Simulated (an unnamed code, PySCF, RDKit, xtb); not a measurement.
**C2H7AlCl2O: ranking a sample of isomers**

A sample of isomers of C2H7AlCl2O is drawn. Aim: find which of them has the lowest free energy at 298.15 K, then its properties. The sample is small against all isomers, and the most stable one of this formula need not be in it.

Plan: many cheap relaxations first (GFN2-xTB), then density-functional screening, relaxation at PBE0-D4/def2-SVP, vibrations (at GFN2-xTB) and a final energy. The numbers are computed, not measured.

4 further runs of the same task are left out: 4 set aside as unsound or not needed.

### Step 1. Possible bonding patterns

Isomers were drawn by moving bonds and hydrogen atoms under normal valences; this is a sample, not all of them. O–O, O–halogen and N–halogen bonds and N–N–N chains are not drawn. That gives 7 candidates. 14 further drawn patterns joined in a later round (c413, c312, c678, c346, c067, c363, c654, c309 and others).

| label | SMILES | spin |
| --- | --- | --- |
| c253 | [CH3][Al-]([Cl])([Cl])[CH2][OH2+] | singlet |
| c470 | C[OH+][CH2][AlH-]([Cl])[Cl] | singlet |
| c529 | C[OH+][Al-]([CH3])([Cl])[Cl] | singlet |
| c645 | [OH2+][CH2][Al@H-]([Cl])[CH2]Cl | singlet |
| c747 | [OH2+][Al@H-]([Cl])[CH2]CCl | singlet |
| c752 | [OH2+][AlH-]([CH2]Cl)[CH2]Cl | singlet |
| c963 | C[OH+][Al@H-]([Cl])[CH2]Cl | singlet |

Candidates are built by distance geometry, with a force field where one applies, in up to four conformers (letters a to d).

### Step 2. Cheap relaxation of all starts

All 53 starts are relaxed the same way. One of them, c346a (drawn by moving bonds of c529b, generation 1, embedded by distance geometry and UFF), in full:

Contents of start.xyz:

```xyz
13
c346a
C     -1.212384    -2.591344    -1.309129
C     -0.969845    -1.415273    -2.251013
Al    -1.409499     1.145585    -2.867407
Cl    -2.860881     0.875504    -4.553334
Cl    -1.900366     3.018352    -1.813553
O     -1.603434    -0.244233    -1.699870
H     -0.726469    -3.517634    -1.775135
H     -2.313420    -2.776666    -1.192800
H     -0.747097    -2.411921    -0.306015
H      0.116998    -1.285466    -2.376855
H     -1.435737    -1.673985    -3.255923
H     -1.064478    -0.015008    -0.924177
H      0.049440     1.228113    -3.455577
```

The run is started by

```console
xtb start.xyz --gfn 2 --opt
```

Log, cut to the lines that bear on the results:

```text
* xtb version 6.7.1
[...]
          :  # basis functions                  49          :
[...]
          :  # electrons                        38          :
[...]
          :  Hamiltonian                  GFN2-xTB          :
[...]
          :  net charge                          0          :
          :  unpaired electrons                  0          :
[...]
   *** convergence criteria satisfied after 15 iterations ***
[...]
   *** GEOMETRY OPTIMIZATION CONVERGED AFTER 26 ITERATIONS ***
[...]
   *** convergence criteria satisfied after 3 iterations ***
[...]
         ::                     SUMMARY                     ::
         :::::::::::::::::::::::::::::::::::::::::::::::::::::
         :: total energy             -22.264171073104 Eh    ::
         :: gradient norm              0.000432718698 Eh/a0 ::
         :: HOMO-LUMO gap              7.384404292384 eV    ::
         ::.................................................::
         :: SCC energy               -22.414103239644 Eh    ::
         :: -> isotropic ES            0.067109948643 Eh    ::
         :: -> anisotropic ES          0.005062061534 Eh    ::
         :: -> anisotropic XC          0.000979071696 Eh    ::
         :: -> dispersion             -0.008812723413 Eh    ::
         :: repulsion energy           0.149932166540 Eh    ::
         :: add. restraining           0.000000000000 Eh    ::
         :: total charge              -0.000000000000 e     ::
         :::::::::::::::::::::::::::::::::::::::::::::::::::::
[...]
        19        2.0000           -0.3947946             -10.7429 (HOMO)
        20                         -0.1234227              -3.3585 (LUMO)
[...]
          | TOTAL ENERGY              -22.264171073104 Eh   |
          | GRADIENT NORM               0.000432718698 Eh/α |
          | HOMO-LUMO GAP               7.384404292384 eV   |
           -------------------------------------------------
[...]
```

### Step 3. The minima found

53 of the 53 relaxations converged; the search merged 4 into others by its test of bonds and energy. 49 distinct structures remain, the lowest 22 here:

| label | start | SMILES after | spin | energy (kcal/mol) | note |
| --- | --- | --- | --- | --- | --- |
| c346a | drawn | CC[OH+][AlH-]([Cl])[Cl] | singlet | 0.0 |  |
| c346b | drawn | CC[OH+][AlH-]([Cl])[Cl] | singlet | 0.1 |  |
| c309a | drawn | C[O+](C)[AlH-]([Cl])[Cl] | singlet | 4.7 |  |
| c529b | drawn | C[OH+][Al-]([CH3])([Cl])[Cl] | singlet | 21.8 |  |
| c678a | drawn | C[CH2][Al-]([OH2+])([Cl])[Cl] | singlet | 22.1 |  |
| c678b | drawn | C[CH2][Al-]([OH2+])([Cl])[Cl] | singlet | 22.7 |  |
| c253a | drawn | [CH4].[Cl][Al]1([Cl])[CH2][OH]1 ‡ | singlet | 34.7 | fell apart |
| c312a | drawn | [CH3][CH]1[Cl][AlH]1([OH2])[Cl] ‡ | singlet | 51.2 | bonds changed |
| c312b | drawn | C[CH](Cl)[AlH-]([OH2+])[Cl] | singlet | 51.8 |  |
| c747c | drawn | [OH2+][Al@H-]([Cl])[CH2]CCl | singlet | 52.2 |  |
| c747d | drawn | [OH2+][Al@H-]([Cl])[CH2]CCl | singlet | 53.6 |  |
| c413a | drawn | C[CH]([OH2+])[AlH-]([Cl])[Cl] | singlet | 54.4 |  |
| c963c | drawn | [CH3][OH][AlH]1([Cl])[CH2][Cl]1 ‡ | singlet | 56.0 | bonds changed |
| c963b | drawn | C[OH+][Al@H-]([Cl])[CH2]Cl | singlet | 56.3 |  |
| c889b | drawn | [OH2+]C[CH2][AlH-]([Cl])[Cl] | singlet | 56.4 |  |
| c470d | drawn | C[OH+][CH2][AlH-]([Cl])[Cl] | singlet | 58.4 |  |
| c470b | drawn | C[OH+][CH2][AlH-]([Cl])[Cl] | singlet | 58.8 |  |
| c747a | drawn | [OH2+][Al@H-]([Cl])[CH2]CCl | singlet | 58.9 |  |
| c413b | drawn | C[CH]([OH2+])[AlH-]([Cl])[Cl] | singlet | 59.2 |  |
| c747b | drawn | [OH2+][Al@H-]([Cl])[CH2]CCl | singlet | 59.4 |  |
| c963a | drawn | C[OH+][Al@H-]([Cl])[CH2]Cl | singlet | 60.2 |  |
| c889a | drawn | [OH][CH2][CH2][AlH]([Cl])[ClH] ‡ | singlet | 60.4 | bonds changed |

‡ marks the bonded skeleton alone, with all bonds drawn single: no Lewis structure was assigned that passes a check against the bond lengths.

### Step 4. Second filter: single points

A choice of the minima (the low ones first, few conformers of a pattern, up to a cap) and the lowest that fell apart get a single point at r2SCAN-D4/def2-SVP on the tight-binding geometry, and one at HF/STO-3G for comparison. Some singlets are also tried as triplets at the same geometry (label ending in t). The first, c529b:

Contents of input.yaml:

```yaml
crystal:
  periodic: [false, false, false]
  atoms:
    - {symbol: C, position_ang: [-1.704400, -2.240212, -1.730422]}
    - {symbol: C, position_ang: [-0.018530, 1.213689, -1.842442]}
    - {symbol: Al, position_ang: [0.377216, -0.327290, -3.053847]}
    - {symbol: Cl, position_ang: [0.094864, -0.041556, -5.079291]}
    - {symbol: Cl, position_ang: [1.816421, -1.656555, -2.419838]}
    - {symbol: O, position_ang: [-1.261530, -1.444578, -2.819487]}
    - {symbol: H, position_ang: [-0.901228, -2.231098, -0.996913]}
    - {symbol: H, position_ang: [-1.887663, -3.267801, -2.049477]}
    - {symbol: H, position_ang: [-2.608495, -1.820899, -1.284659]}
    - {symbol: H, position_ang: [-1.898727, -1.445434, -3.542054]}
    - {symbol: H, position_ang: [-0.171652, 0.917690, -0.802295]}
    - {symbol: H, position_ang: [-0.897828, 1.787840, -2.140829]}
    - {symbol: H, position_ang: [0.809250, 1.926254, -1.825208]}
basis:
  gaussian: {orbitals: def2-SVP}
hamiltonian: {xc: r2scan, dispersion: d4}
scf: {lower_state_search: "off"}
output: {orbitals: {seedname: orbitals}}
```

The run is started by

```console
dft run input.yaml --threads 2 --pin off --max-ram 6090MiB --events-out events.jsonl --progress --plain --runs-dir runs
```

Log, cut to the lines that bear on the results:

```text
Warning: RAYON_NUM_THREADS=2 ignored (pool sized by the plan → 2); use --threads N
Functional definition: r2SCAN
  name "r2SCAN"
[...]
1448 factors; their error is unknown
[...]
mean field -35864.65442492 eV, -1318.0017401801 hartree, gradient 8.7e-6 eV, S^2 0.000000; 0 other end points of the search recorded, 0 dependent functions left out
reference -35864.65443638 eV, -1318.0017406010 hartree; 37, 37 occupied and 94, 94 virtual orbitals, 1448 factors
Total energy: -35864.74018575 eV, -1318.0048918323 hartree
Checks for a lower state left out: stability, starts, cluster_reference, orbital_swaps, neighbouring_geometries, increment
```

Wall time 1.8 s (2 threads of Intel Xeon 6975P-C (Granite Rapids), shared host); peak memory 0.18 GiB.

Relative energies in kcal/mol, each column from its lowest structure that stays in one piece:

| label | SMILES | spin | GFN2-xTB | HF/STO-3G | r2SCAN-D4/def2-SVP |
| --- | --- | --- | --- | --- | --- |
| c678a | C[CH2][Al-]([OH2+])([Cl])[Cl] | singlet | 22.1 | 5.6 | 0.0 |
| c678b | C[CH2][Al-]([OH2+])([Cl])[Cl] | singlet | 22.7 | 5.7 | 0.7 |
| c529b | C[OH+][Al-]([CH3])([Cl])[Cl] | singlet | 21.8 | 0.0 | 4.1 |
| c346a | CC[OH+][AlH-]([Cl])[Cl] | singlet | 0.0 | 8.0 | 11.3 |
| c346b | CC[OH+][AlH-]([Cl])[Cl] | singlet | 0.1 | 8.8 | 12.1 |
| c309a | C[O+](C)[AlH-]([Cl])[Cl] | singlet | 4.7 | 12.5 | 22.6 |
| c253a | [CH4].[Cl][Al]1([Cl])[CH2][OH]1 ‡ | singlet | 34.7 | 49.2 | 35.2 |
| c678at | C[CH2][Al-]([OH2+])([Cl])[Cl] | triplet | – | – | 144.8 |
| c529bt | C[OH+][Al-]([CH3])([Cl])[Cl] | triplet | – | – | 162.9 |

‡ marks the bonded skeleton alone, with all bonds drawn single: no Lewis structure was assigned that passes a check against the bond lengths.

### Step 5. A second relaxation of flagged starts

The search flagged some starts as rearranged, broken or without a Lewis structure after GFN2-xTB; these are relaxed at r2SCAN-D4/def2-SVP instead (label ending in r). The first, c752ar:

Contents of input.yaml:

```yaml
crystal:
  periodic: [false, false, false]
  atoms:
    - symbol: C
      position_ang: [-0.360820, -0.303845, -0.779362]
    - symbol: C
      position_ang: [-1.777220, 1.459934, -3.177115]
    - symbol: Al
      position_ang: [-0.072537, 0.820363, -2.431610]
    - symbol: Cl
      position_ang: [-1.396862, -1.686003, -1.304283]
    - symbol: Cl
      position_ang: [-2.672078, 2.351416, -1.995756]
    - symbol: O
      position_ang: [0.864458, -0.095802, -3.717563]
    - symbol: H
      position_ang: [1.616362, -0.569790, -3.234512]
    - symbol: H
      position_ang: [0.235881, -0.806824, -3.997240]
    - symbol: H
      position_ang: [0.819102, 2.111421, -2.023902]
    - symbol: H
      position_ang: [-0.866351, 0.284819, -0.067822]
    - symbol: H
      position_ang: [0.618947, -0.719768, -0.440377]
    - symbol: H
      position_ang: [-1.584660, 2.077462, -4.048377]
    - symbol: H
      position_ang: [-2.405360, 0.545723, -3.460422]
basis:
  gaussian:
    orbitals: def2-SVP
hamiltonian:
  xc: r2scan
  dispersion: d4
scf:
  lower_state_search: off
relax:
  f_tol: 0.01
output: {orbitals: {seedname: orbitals}}
```

The run is started by

```console
dft run input.yaml --threads 2 --pin off --max-ram 6090MiB --events-out events.jsonl --progress --plain --runs-dir runs
```

Log, cut to the lines that bear on the results:

```text
Warning: RAYON_NUM_THREADS=2 ignored (pool sized by the plan → 2); use --threads N
[...]
Functional definition: r2SCAN
  name "r2SCAN"
[...]
1448 factors; their error is unknown
[...]
mean field -35859.53555624 eV, -1317.8136252258 hartree, gradient 4.2e-6 eV, S^2 0.000000; 0 other end points of the search recorded, 0 dependent functions left out
[...]
reference -35859.53556756 eV, -1317.8136256417 hartree; 37, 37 occupied and 94, 94 virtual orbitals, 1448 factors
[...]
Atom 9 at    -1.441741    -0.134312    -0.413624 Å, force     0.003665    -0.000569    -0.000303 eV/Å
Atom 10 at     0.292529    -0.336024    -0.083618 Å, force    -0.002340     0.001319    -0.002612 eV/Å
Atom 11 at    -1.780234     2.281511    -4.066376 Å, force    -0.000280    -0.000791    -0.000030 eV/Å
Atom 12 at    -2.593056     0.835081    -3.408875 Å, force    -0.000496    -0.000280    -0.000130 eV/Å
Dipole moment:     0.570297    -0.521349    -0.442060 e Å
Checks for a lower state left out: stability, starts, cluster_reference, orbital_swaps, neighbouring_geometries, increment
```

Wall time 40 s (2 threads of Intel Xeon 6975P-C (Granite Rapids), shared host); peak memory 0.2 GiB.

Energies at r2SCAN-D4/def2-SVP after that relaxation, from the lowest structure of the screen (which was not relaxed at this level):

| label | SMILES | spin | energy (kcal/mol) |
| --- | --- | --- | --- |
| c752ar | [OH2+][AlH-]([CH2]Cl)[CH2]Cl | singlet | 96.4 |

### Step 6. Refinement at PBE0-D4/def2-SVP

4 candidates are relaxed at PBE0-D4/def2-SVP (chosen among the lowest in one piece). The first, c529b:

Contents of input.yaml:

```yaml
crystal:
  periodic: [false, false, false]
  atoms:
    - {symbol: C, position_ang: [-1.704400, -2.240212, -1.730422]}
    - {symbol: C, position_ang: [-0.018530, 1.213689, -1.842442]}
    - {symbol: Al, position_ang: [0.377216, -0.327290, -3.053847]}
    - {symbol: Cl, position_ang: [0.094864, -0.041556, -5.079291]}
    - {symbol: Cl, position_ang: [1.816421, -1.656555, -2.419838]}
    - {symbol: O, position_ang: [-1.261530, -1.444578, -2.819487]}
    - {symbol: H, position_ang: [-0.901228, -2.231098, -0.996913]}
    - {symbol: H, position_ang: [-1.887663, -3.267801, -2.049477]}
    - {symbol: H, position_ang: [-2.608495, -1.820899, -1.284659]}
    - {symbol: H, position_ang: [-1.898727, -1.445434, -3.542054]}
    - {symbol: H, position_ang: [-0.171652, 0.917690, -0.802295]}
    - {symbol: H, position_ang: [-0.897828, 1.787840, -2.140829]}
    - {symbol: H, position_ang: [0.809250, 1.926254, -1.825208]}
basis:
  gaussian:
    orbitals: def2-SVP
hamiltonian:
  xc: {name: PBE0}
  dispersion: d4
scf:
  lower_state_search: "off"
relax:
  f_tol: 0.006
```

The run is started by

```console
dft run input.yaml --threads 2 --pin off --max-ram 6090MiB --events-out events.jsonl --progress --plain --runs-dir runs
```

Log, cut to the lines that bear on the results:

```text
Warning: RAYON_NUM_THREADS=2 ignored (pool sized by the plan → 2); use --threads N
[...]
Functional definition: PBE0
  name "PBE0"
[...]
1364 factors; integrals over basis functions are off by at most 3.4e-4 eV
[...]
mean field -35853.09214788 eV, -1317.5768343359 hartree, gradient 3.9e-6 eV, S^2 0.000000; 0 other end points of the search recorded, 0 dependent functions left out
[...]
Atom 9 at    -1.820513    -1.462911    -3.567179 Å, force    -0.001409    -0.000721    -0.000695 eV/Å
Atom 10 at     0.091065     1.063469    -0.763979 Å, force     0.000113     0.000175     0.000085 eV/Å
Atom 11 at    -0.718140     1.959929    -2.077106 Å, force    -0.000019    -0.000167    -0.000050 eV/Å
Atom 12 at     1.054719     1.914445    -1.982792 Å, force     0.000062    -0.000430    -0.000019 eV/Å
Dipole moment:    -0.906069    -0.398211     0.459526 e Å
Checks for a lower state left out: stability, starts, cluster_reference, orbital_swaps, neighbouring_geometries, increment
```

It took 54 s on 2 threads of Intel Xeon 6975P-C (Granite Rapids), shared host; peak memory 0.31 GiB.

Energy change by step (eV): 0.0000, -0.1390, -0.1544, -0.1641, -0.1691, -0.1750, -0.1807, -0.1825, -0.1782, -0.1829, -0.1884, -0.1901, -0.1918, -0.1937, -0.1955, -0.1978, -0.1991, -0.2007, -0.2011, -0.2014, -0.2016, -0.2016, -0.2016.

After the run. Bond lengths: C2–Al3 1.938 Å, Al3–Cl4 2.152 Å, Al3–Cl5 2.139 Å, C1–O6 1.429 Å, Al3–O6 1.964 Å, C1–H7 1.096 Å, C1–H8 1.099 Å, C1–H9 1.098 Å, O6–H10 0.971 Å, C2–H11 1.102 Å, C2–H12 1.102 Å, C2–H13 1.102 Å. Some angles: C2–Al3–Cl4 119.7°, C2–Al3–Cl5 118.4°, C2–Al3–O6 107.9°, Cl4–Al3–Cl5 113.5°, Cl4–Al3–O6 91.1°, Cl5–Al3–O6 99.5°, C1–O6–Al3 126.0°, Al3–C2–H11 111.9°, Al3–C2–H12 111.7°, Al3–C2–H13 110.7°.

### Step 7. After refinement

| label | spin | r2SCAN-D4/def2-SVP (kcal/mol) | PBE0-D4/def2-SVP, relaxed (kcal/mol) | time |
| --- | --- | --- | --- | --- |
| c678a | singlet | 0.0 | 0.0 | 23 s |
| c678b | singlet | 0.7 | 0.4 | 21 s |
| c529b | singlet | 4.1 | 5.9 | 54 s |
| c346a | singlet | 11.3 | 11.4 | 32 s |

c678a: Bond lengths: C1–C2 1.530 Å, C2–Al3 1.944 Å, Al3–Cl4 2.149 Å, Al3–Cl5 2.144 Å, Al3–O6 1.993 Å, C1–H7 1.102 Å, C1–H8 1.103 Å, C1–H9 1.103 Å, C2–H10 1.105 Å, C2–H11 1.105 Å, O6–H12 0.971 Å, O6–H13 0.972 Å. Some angles: C1–C2–Al3 114.4°, C2–Al3–Cl4 118.5°, C2–Al3–Cl5 120.3°, C2–Al3–O6 108.6°, Cl4–Al3–Cl5 114.3°, Cl4–Al3–O6 93.1°, Cl5–Al3–O6 94.1°, C1–C2–H10 110.2°, C1–C2–H11 110.7°, Al3–C2–H10 107.7°.

c678b: Bond lengths: C1–C2 1.531 Å, C2–Al3 1.944 Å, Al3–Cl4 2.147 Å, Al3–Cl5 2.147 Å, Al3–O6 1.989 Å, C1–H7 1.103 Å, C1–H8 1.102 Å, C1–H9 1.102 Å, C2–H10 1.105 Å, C2–H11 1.105 Å, O6–H12 0.972 Å, O6–H13 0.972 Å. Some angles: C1–C2–Al3 114.3°, C2–Al3–Cl4 119.3°, C2–Al3–Cl5 119.3°, C2–Al3–O6 109.5°, Cl4–Al3–Cl5 113.9°, Cl4–Al3–O6 93.7°, Cl5–Al3–O6 93.7°, C1–C2–H10 110.1°, C1–C2–H11 110.1°, Al3–C2–H10 108.2°.

c529b: Bond lengths: C2–Al3 1.938 Å, Al3–Cl4 2.152 Å, Al3–Cl5 2.139 Å, C1–O6 1.429 Å, Al3–O6 1.964 Å, C1–H7 1.096 Å, C1–H8 1.099 Å, C1–H9 1.098 Å, O6–H10 0.971 Å, C2–H11 1.102 Å, C2–H12 1.102 Å, C2–H13 1.102 Å. Some angles: C2–Al3–Cl4 119.7°, C2–Al3–Cl5 118.4°, C2–Al3–O6 107.9°, Cl4–Al3–Cl5 113.5°, Cl4–Al3–O6 91.1°, Cl5–Al3–O6 99.5°, C1–O6–Al3 126.0°, Al3–C2–H11 111.9°, Al3–C2–H12 111.7°, Al3–C2–H13 110.7°.

c346a: Bond lengths: C1–C2 1.506 Å, Al3–Cl4 2.137 Å, Al3–Cl5 2.144 Å, C2–O6 1.443 Å, Al3–O6 1.947 Å, C1–H7 1.100 Å, C1–H8 1.099 Å, C1–H9 1.102 Å, C2–H10 1.101 Å, C2–H11 1.098 Å, O6–H12 0.971 Å, Al3–H13 1.574 Å. Some angles: C1–C2–O6 111.8°, Cl4–Al3–Cl5 115.5°, Cl4–Al3–O6 100.5°, Cl5–Al3–O6 92.5°, C2–O6–Al3 128.4°, C1–C2–H10 112.5°, C1–C2–H11 111.4°, O6–C2–H10 107.4°, O6–C2–H11 105.0°, C2–C1–H7 109.6°.

### Step 8. Harmonic analysis of the finalists

The lowest few go on as finalists. In this search the thermal terms come from GFN2-xTB at its own nearest minimum. The first, c529b:

Contents of start.xyz:

```xyz
13
c529b
C     -1.719506    -2.305010    -1.741840
C      0.141723     1.314390    -1.836311
Al     0.180602    -0.272221    -2.948751
Cl    -0.211697    -0.103819    -5.057927
Cl     1.567759    -1.825291    -2.459443
O     -1.504347    -1.244131    -2.675163
H     -1.453922    -1.917753    -0.751167
H     -1.078638    -3.166199    -1.976746
H     -2.781406    -2.584847    -1.748356
H     -1.820513    -1.462911    -3.567179
H      0.091065     1.063469    -0.763979
H     -0.718140     1.959929    -2.077106
H      1.054719     1.914445    -1.982792
```

The run is started by

```console
xtb start.xyz --gfn 2 --ohess tight
```

Log, cut to the lines that bear on the results:

```text
[...]
         ::                     SUMMARY                     ::
         :::::::::::::::::::::::::::::::::::::::::::::::::::::
         :: total energy             -22.229484697102 Eh    ::
         :: gradient norm              0.000292003410 Eh/a0 ::
         :: HOMO-LUMO gap              6.837238125910 eV    ::
         ::.................................................::
         :: SCC energy               -22.382083702129 Eh    ::
         :: -> isotropic ES            0.068803414481 Eh    ::
         :: -> anisotropic ES          0.005078232997 Eh    ::
         :: -> anisotropic XC          0.001848814647 Eh    ::
         :: -> dispersion             -0.008681048402 Eh    ::
         :: repulsion energy           0.152599005027 Eh    ::
         :: add. restraining           0.000000000000 Eh    ::
         :: total charge               0.000000000000 e     ::
         :::::::::::::::::::::::::::::::::::::::::::::::::::::
[...]
          | TOTAL ENERGY              -22.229484697107 Eh   |
          | TOTAL ENTHALPY            -22.128639054443 Eh   |
          | TOTAL FREE ENERGY         -22.178412898835 Eh   |
          | GRADIENT NORM               0.000292104304 Eh/α |
[...]
```

### Step 9. Zero-point energy and free-energy terms

As xtb prints them, at 298.15 K, with its own treatment of low modes:

| label | SMILES | spin | lowest mode (cm⁻¹) | zero-point (kcal/mol) | G − E (kcal/mol) |
| --- | --- | --- | --- | --- | --- |
| c678a | C[CH2][Al-]([OH2+])([Cl])[Cl] | singlet | 41 | 55.5 | 31.7 |
| c678b | C[CH2][Al-]([OH2+])([Cl])[Cl] | singlet | 29 | 55.5 | 31.8 |
| c529b | C[OH+][Al-]([CH3])([Cl])[Cl] | singlet | 45 | 55.7 | 32.0 |
| c346a | CC[OH+][AlH-]([Cl])[Cl] | singlet | 23 | 56.0 | 33.3 |

### Step 10. The final energy

Each finalist gets a single point at CCSD(T)/def2-SVP + MP2/def2-TZVPP - MP2/def2-SVP.

c678a, CCSD(T)/def2-SVP:

Contents of input.yaml:

```yaml
crystal:
  periodic: [false, false, false]
  atoms:
    - {symbol: C, position_ang: [0.557902, -0.260180, -0.031143]}
    - {symbol: C, position_ang: [1.016273, 0.947368, -0.850597]}
    - {symbol: Al, position_ang: [0.255856, 1.041397, -2.637124]}
    - {symbol: Cl, position_ang: [-1.854657, 0.712205, -2.870491]}
    - {symbol: Cl, position_ang: [1.116137, 2.339057, -4.111052]}
    - {symbol: O, position_ang: [0.734020, -0.625135, -3.619407]}
    - {symbol: H, position_ang: [-0.537563, -0.280823, 0.085615]}
    - {symbol: H, position_ang: [0.992369, -0.268605, 0.982303]}
    - {symbol: H, position_ang: [0.846795, -1.211019, -0.509512]}
    - {symbol: H, position_ang: [0.758123, 1.885449, -0.326218]}
    - {symbol: H, position_ang: [2.117630, 0.963899, -0.939689]}
    - {symbol: H, position_ang: [1.194565, -0.363363, -4.433294]}
    - {symbol: H, position_ang: [-0.104820, -1.034443, -3.889937]}
basis:
  gaussian: {orbitals: def2-SVP}
correlation: {method: ccsd_t, frozen_orbitals: {Cl: 5, C: 1, H: 0, Al: 5, O: 1}}
```

The run is started by

```console
dft run input.yaml --threads 2 --pin off --max-ram 6090MiB --events-out events.jsonl --progress --plain --runs-dir runs
```

Log, cut to the lines that bear on the results:

```text
Warning: RAYON_NUM_THREADS=2 ignored (pool sized by the plan → 2); use --threads N
Functional definition: HF
  name "HF"
[...]
1266 factors; integrals over basis functions are off by at most 1.3e-3 eV
[...]
mean field -35791.32224502 eV, -1315.3068322748 hartree, gradient 1.8e-6 eV, S^2 0.000000; 0 other end points of the search recorded, 0 dependent functions left out
18 core orbitals not correlated: weight in the atoms' cores, before any rotation towards them, 1.000 or more for the frozen orbitals, at most 0.000 for the correlated occupied ones
reference -35791.32224502 eV, -1315.3068322748 hartree; 19, 19 occupied and 94, 94 virtual orbitals, 1266 factors
second order -22.20627691 eV of doubles, -0.00000000 eV of singles
cycle   1  -23.39972359 eV  change    -1.2e0 eV  update   8.5e-2
[...]
cycle   8  -23.95826881 eV  change   -9.7e-6 eV  update   2.3e-5
perturbative correction -0.54487434 eV, -0.0200237628 hartree
Total energy: -35815.82538817 eV, -1316.2073061770 hartree
```

Run time: 8.7 s. Hardware: 2 threads of Intel Xeon 6975P-C (Granite Rapids), shared host; peak memory 0.84 GiB.

(Part 1 of 2 ends here.)
